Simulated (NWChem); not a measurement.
Molecule: diethyl ether (C$_{4}$H$_{10}$O); SMILES CCOCC

```xyz
15

C     -0.1127     2.3443    -0.1717
C     -0.3266     0.9393     0.3636
O      0.6118     0.0763    -0.2500
C      0.6055    -1.2508     0.2432
C     -0.5834    -2.0877    -0.2273
H      0.9157     2.6928     0.0500
H     -0.2496     2.3642    -1.2714
H     -0.8326     3.0524     0.2843
H     -0.1979     0.9192     1.4768
H     -1.3768     0.6110     0.1635
H      0.6529    -1.2481     1.3621
H      1.5509    -1.7071    -0.1191
H     -0.4718    -3.1399     0.1051
H     -0.6481    -2.0780    -1.3341
H     -1.5459    -1.7134     0.1760
```
Atoms are numbered in this order, from 1.

All runs: NWChem. Pople sets run with spherical d functions. Structure relaxed at the PBE-D3(BJ)/def2-SVP level. Level: PBE0/6-31G* with SMD (1 M gas to 1 M solution), gas-phase geometry.

For solvent methanol:

```
Property                          Value
--------------------------------  -----
solvation free energy (kcal/mol)   -4.3
dipole in solution (D)             1.74
```

**Question.** What are these values for solvent 1,4-dioxane?

**Answer.** 
| Quantity | Value |
|---|---|
| solvation free energy (kcal/mol) | -2.1 |
| dipole in solution (D) | 1.33 |
